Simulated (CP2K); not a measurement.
# CH4BFOSi (SMILES O=CB[SiH2]F) at PBE0/TZV2P-MOLOPT-PBE0-GTH (core potential)

Aim: the energy change on altering one bond length of CH4BFOSi at PBE0/TZV2P-MOLOPT-PBE0-GTH (core potential), from 2 runs. 

The calculation is run with CP2K 2026.2.

2 further runs of the same task are left out: 2 set aside as unsound or not needed.

## (1) Starting point

CH4BFOSi: 9 atoms, total charge 0, spin state singlet. SMILES: `O=CB[SiH2]F`. The coordinates come from a PBE0-D4/def2-TZVP relaxation. This is one conformer, not always the lowest.

Bond lengths: O1–C2 1.227 Å, C2–B3 1.522 Å, B3–Si4 2.001 Å, Si4–F5 1.610 Å, C2–H6 1.099 Å, B3–H7 1.195 Å, Si4–H8 1.489 Å, Si4–H9 1.486 Å. Some angles: O1–C2–B3 90.0°, C2–B3–Si4 120.9°, B3–Si4–F5 110.9°, O1–C2–H6 122.9°, B3–C2–H6 147.1°, C2–B3–H7 117.0°, Si4–B3–H7 122.0°, B3–Si4–H8 109.8°, B3–Si4–H9 112.6°, F5–Si4–H8 107.4°.

## (2) The energy at PBE0/TZV2P-MOLOPT-PBE0-GTH (core potential)

Input file run.inp:

```
&GLOBAL
    PROJECT run
    RUN_TYPE ENERGY
    PRINT_LEVEL MEDIUM
&END GLOBAL

&FORCE_EVAL
    METHOD Quickstep
    &DFT
        BASIS_SET_FILE_NAME BASIS_MOLOPT_UZH
        BASIS_SET_FILE_NAME BASIS_ADMM_UZH
        POTENTIAL_FILE_NAME POTENTIAL_UZH
        # Quickstep
        &QS
            METHOD GPW
            EPS_DEFAULT 1.0E-10
        &END QS
        &MGRID
            CUTOFF 400
            REL_CUTOFF 50
            NGRIDS 4
        &END MGRID
        &POISSON
            PERIODIC NONE
            POISSON_SOLVER MULTIPOLE
        &END POISSON
        # self-consistent field
        &SCF
            SCF_GUESS ATOMIC
            EPS_SCF 1.0E-06
            MAX_SCF 80
            ADDED_MOS 10
            &DIAGONALIZATION
                ALGORITHM STANDARD
            &END DIAGONALIZATION
            &MIXING
                METHOD DIRECT_P_MIXING
                ALPHA 0.4
            &END MIXING
        &END SCF
        &XC
            &XC_FUNCTIONAL
                &PBE
                    SCALE_X 0.75
                    SCALE_C 1.0
                &END PBE
            &END XC_FUNCTIONAL
            # exact exchange
            &HF
                FRACTION 0.25
                &SCREENING
                    EPS_SCHWARZ 1.0E-09
                &END SCREENING
                &MEMORY
                    MAX_MEMORY 1050
                &END MEMORY
            &END HF
        &END XC
        &AUXILIARY_DENSITY_MATRIX_METHOD
            ADMM_TYPE ADMMS
            EXCH_CORRECTION_FUNC PBEX
        &END AUXILIARY_DENSITY_MATRIX_METHOD
        &PRINT
            &MOMENTS
                PERIODIC F
                REFERENCE COM
                MAX_MOMENT 1
            &END MOMENTS
            &MO ON
                ENERGIES T
                OCCUPATION_NUMBERS T
                NDIGITS 6
                &EACH
                    QS_SCF 0
                &END EACH
                ADD_LAST NUMERIC
            &END MO
            &HIRSHFELD OFF
            &END HIRSHFELD
        &END PRINT
    &END DFT
    # structure
    &SUBSYS
        # box in angstrom
        &CELL
            ABC 10 11.9 10.7
            PERIODIC NONE
        &END CELL
        &COORD
            O     -0.789500     0.780400     1.703800
            C     -0.128300     1.442100     0.910400
            B      0.628100     0.188700     0.495800
            Si    -0.077200    -1.007600    -0.945000
            F     -1.360800    -0.349200    -1.659700
            H     -0.262400     2.525000     0.778500
            H      1.608700    -0.084900     1.121700
            H      0.964000    -1.202600    -1.991900
            H     -0.494200    -2.338100    -0.430900
        &END COORD
        &TOPOLOGY
            &CENTER_COORDINATES
            &END CENTER_COORDINATES
        &END TOPOLOGY
        &KIND O
            BASIS_SET ORB TZV2P-MOLOPT-PBE0-GTH-q6
            BASIS_SET AUX_FIT admm-tzp-q6
            POTENTIAL GTH-PBE0-q6
        &END KIND
        &KIND C
            BASIS_SET ORB TZV2P-MOLOPT-PBE0-GTH-q4
            BASIS_SET AUX_FIT admm-tzp-q4
            POTENTIAL GTH-PBE0-q4
        &END KIND
        &KIND B
            BASIS_SET ORB TZV2P-MOLOPT-PBE0-GTH-q3
            BASIS_SET AUX_FIT admm-tzp-q3
            POTENTIAL GTH-PBE0-q3
        &END KIND
        &KIND Si
            BASIS_SET ORB TZV2P-MOLOPT-PBE0-GTH-q4
            BASIS_SET AUX_FIT admm-tzp-q4
            POTENTIAL GTH-PBE0-q4
        &END KIND
        &KIND F
            BASIS_SET ORB TZV2P-MOLOPT-PBE0-GTH-q7
            BASIS_SET AUX_FIT admm-tzp-q7
            POTENTIAL GTH-PBE0-q7
        &END KIND
        &KIND H
            BASIS_SET ORB TZV2P-MOLOPT-PBE0-GTH-q1
            BASIS_SET AUX_FIT admm-tzp-q1
            POTENTIAL GTH-PBE0-q1
        &END KIND
    &END SUBSYS
&END FORCE_EVAL
```

On the command line:

```sh
$ OMP_NUM_THREADS=1 cp2k.psmp -i run.inp -o run.out
```

What it wrote:

```text
CP2K| version string:                                       CP2K version 2026.2
[...]
 GLOBAL| Method name                                                        CP2K
[...]
 GLOBAL| Run type                                                         ENERGY
[...]
 DFT| Spin restricted Kohn-Sham (RKS) calculation                            RKS
 DFT| Multiplicity                                                             1
[...]
 DFT| Charge                                                                   0
[...]
 FUNCTIONAL| PBE:
 QS| Method:                                                                 GPW
[...]
 QS| Density cutoff [a.u.]:                                                200.0
[...]
 QS| Relative density cutoff [a.u.]:                                        25.0
[...]
                             - Atoms:                                          9
[...]
                             - Spherical basis functions:                    201
[...]
 Number of electrons:                                                         28
[...]
     1 P_Mix/Diag. 0.40E+00    6.1     2.83482286       -52.0568202767 -5.21E+01
[...]
    17 DIIS/Diag.  0.97E-06    3.1     0.00000046       -55.0088229900 -2.62E-12
  *** SCF run converged in    17 steps ***
[...]
  Overlap energy of the core charge distribution:               0.00000148918998
  Self energy of the core charge distribution:               -142.10532075872476
  Core Hamiltonian energy:                                     40.22498036185129
  Hartree energy:                                              60.38007430122466
  Exchange-correlation energy:                                -10.39892015529323
  Hartree-Fock Exchange energy:                                -3.10963822821124
  Total energy:                                               -55.00882298996331
[...]
                     Mulliken Population Analysis
 #  Atom  Element  Kind  Atomic population                           Net charge
       1     O        1          6.154984                             -0.154984
       2     C        2          3.900405                              0.099595
       3     B        3          3.007802                             -0.007802
       4     Si       4          3.443719                              0.556281
       5     F        5          7.406288                             -0.406288
       6     H        6          0.920276                              0.079724
       7     H        6          1.034534                             -0.034534
       8     H        6          1.068076                             -0.068076
       9     H        6          1.063916                             -0.063916
 # Total charge                             28.000000                 -0.000000
[...]
  Dipole moment [Debye]
    X=  0.1627400E+01 Y=  0.1546793E+01 Z=  0.1307242E+00  Total=      2.2490196
 ENERGY| Total FORCE_EVAL ( QS ) energy [hartree]            -55.008822989963306
[...]
```

Run time: 61 s. Hardware: 1 thread of Arm Neoverse V2, shared host; peak memory 1.2 GiB.

## (3) The distorted shape at the same level

Input file run.inp:

```
&GLOBAL
  PROJECT_NAME run
  RUN_TYPE ENERGY
  PRINT_LEVEL MEDIUM
&END
&FORCE_EVAL
  METHOD QS
  &DFT
    BASIS_SET_FILE_NAME BASIS_MOLOPT_UZH
    BASIS_SET_FILE_NAME BASIS_ADMM_UZH
    POTENTIAL_FILE_NAME POTENTIAL_UZH
    &QS
      METHOD GPW
      EPS_DEFAULT 1.0E-10
    &END
    ! real-space grids
    &MGRID
      CUTOFF 400
      REL_CUTOFF 50
      NGRIDS 4
    &END
    &POISSON
      PERIODIC NONE
      POISSON_SOLVER MULTIPOLE
    &END
    ! SCF settings
    &SCF
      SCF_GUESS ATOMIC
      EPS_SCF 1.0E-06
      MAX_SCF 50
      &OT
        MINIMIZER DIIS
        PRECONDITIONER FULL_ALL
      &END
      &OUTER_SCF
        EPS_SCF 1.0E-06
        MAX_SCF 8
      &END
    &END
    &XC
      &XC_FUNCTIONAL
        &PBE
          SCALE_X 0.75
          SCALE_C 1.0
        &END
      &END
      ! exact exchange
      &HF
        FRACTION 0.25
        &SCREENING
          EPS_SCHWARZ 1.0E-09
        &END
        &MEMORY
          MAX_MEMORY 1050
        &END
      &END
    &END
    &AUXILIARY_DENSITY_MATRIX_METHOD
      ADMM_TYPE ADMMS
      EXCH_CORRECTION_FUNC PBEX
    &END
    &PRINT
      &MOMENTS
        PERIODIC F
        REFERENCE COM
        MAX_MOMENT 1
      &END
      &MO_CUBES
        NLUMO 1
        NHOMO -1
        WRITE_CUBE F
      &END
      &HIRSHFELD OFF
      &END
    &END
  &END
  &SUBSYS
    &CELL
      ABC 10.2 11.9 10.7
      PERIODIC NONE
    &END
    &COORD
      UNIT bohr
      O     -1.1281419     1.2881394     3.4222751
      C      0.1213450     2.5385711     1.9229664
      B      1.5507338     0.1699884     1.1394860
      Si     0.2179100    -2.0906909    -1.5832314
      F     -2.5715393    -0.6598924    -3.1363784
      H     -0.1320673     4.5849556     1.6737115
      H      3.4037993    -0.3470406     2.3222655
      H      2.1854928    -2.4591875    -3.5615857
      H     -0.5701058    -4.6049715    -0.6117232
    &END
    &TOPOLOGY
      &CENTER_COORDINATES
      &END
    &END
    &KIND O
      BASIS_SET ORB TZV2P-MOLOPT-PBE0-GTH-q6
      BASIS_SET AUX_FIT admm-tzp-q6
      POTENTIAL GTH-PBE0-q6
    &END
    &KIND C
      BASIS_SET ORB TZV2P-MOLOPT-PBE0-GTH-q4
      BASIS_SET AUX_FIT admm-tzp-q4
      POTENTIAL GTH-PBE0-q4
    &END
    &KIND B
      BASIS_SET ORB TZV2P-MOLOPT-PBE0-GTH-q3
      BASIS_SET AUX_FIT admm-tzp-q3
      POTENTIAL GTH-PBE0-q3
    &END
    &KIND Si
      BASIS_SET ORB TZV2P-MOLOPT-PBE0-GTH-q4
      BASIS_SET AUX_FIT admm-tzp-q4
      POTENTIAL GTH-PBE0-q4
    &END
    &KIND F
      BASIS_SET ORB TZV2P-MOLOPT-PBE0-GTH-q7
      BASIS_SET AUX_FIT admm-tzp-q7
      POTENTIAL GTH-PBE0-q7
    &END
    &KIND H
      BASIS_SET ORB TZV2P-MOLOPT-PBE0-GTH-q1
      BASIS_SET AUX_FIT admm-tzp-q1
      POTENTIAL GTH-PBE0-q1
    &END
  &END
&END
```

On the command line:

```sh
$ OMP_NUM_THREADS=1 cp2k.psmp -i run.inp -o run.out
```

What it wrote:

```text
CP2K| version string:                                       CP2K version 2026.2
[...]
 GLOBAL| Method name                                                        CP2K
[...]
 GLOBAL| Run type                                                         ENERGY
[...]
 DFT| Spin restricted Kohn-Sham (RKS) calculation                            RKS
 DFT| Multiplicity                                                             1
[...]
 DFT| Charge                                                                   0
[...]
 FUNCTIONAL| PBE:
 QS| Method:                                                                 GPW
[...]
 QS| Density cutoff [a.u.]:                                                200.0
[...]
 QS| Relative density cutoff [a.u.]:                                        25.0
[...]
                             - Atoms:                                          9
[...]
                             - Spherical basis functions:                    201
[...]
 Number of electrons:                                                         28
[...]
     1 OT DIIS     0.15E+00    6.2     0.12383431       -52.0992621003 -5.21E+01
[...]
    32 OT DIIS     0.15E+00    3.0     0.00000079       -54.9862438798 -1.49E-10
  *** SCF run converged in    32 steps ***
[...]
  Overlap energy of the core charge distribution:               0.00000148282409
  Self energy of the core charge distribution:               -142.10532075872476
  Core Hamiltonian energy:                                     39.94902040795648
  Hartree energy:                                              60.60030575076979
  Exchange-correlation energy:                                -10.34247351672151
  Hartree-Fock Exchange energy:                                -3.08777724590963
  Total energy:                                               -54.98624387980555
[...]
                     Mulliken Population Analysis
 #  Atom  Element  Kind  Atomic population                           Net charge
       1     O        1          6.148376                             -0.148376
       2     C        2          3.894158                              0.105842
       3     B        3          2.993644                              0.006356
       4     Si       4          3.396916                              0.603084
       5     F        5          7.515883                             -0.515883
       6     H        6          0.917413                              0.082587
       7     H        6          1.031943                             -0.031943
       8     H        6          1.053173                             -0.053173
       9     H        6          1.048494                             -0.048494
 # Total charge                             28.000000                 -0.000000
[...]
  Dipole moment [Debye]
    X=  0.2598510E+01 Y=  0.1186903E+01 Z=  0.8113444E+00  Total=      2.9697262
[...]
 HOMO - LUMO gap [eV] :    6.310839
 ENERGY| Total FORCE_EVAL ( QS ) energy [hartree]            -54.986243879805549
[...]
```

Wall time 1.9 min (1 thread of Arm Neoverse V2, shared host); peak memory 1.2 GiB.

## (4) Outcome

At PBE0/TZV2P-MOLOPT-PBE0-GTH (core potential):

| quantity | value |
| --- | --- |
| first shape: total energy | -55.00882 Eh |
| first shape: dipole moment | 2.25 D |
| first shape: HOMO energy | -8.15 eV |
| first shape: LUMO energy | -1.91 eV |
| first shape: HOMO–LUMO gap | 6.24 eV |
| distorted shape: total energy | -54.98624 Eh |
| distorted shape: dipole moment | 2.97 D |
| distorted shape: HOMO energy | -8.34 eV |
| distorted shape: LUMO energy | -2.03 eV |
| distorted shape: HOMO–LUMO gap | 6.31 eV |
| energy change with the Si4–F5 bond stretched from 1.610 to 1.851 Å | 0.614 eV |

In words: With the Si4–F5 bond stretched from 1.610 to 1.851 Å the energy rises by 0.61 eV (14.2 kcal/mol).
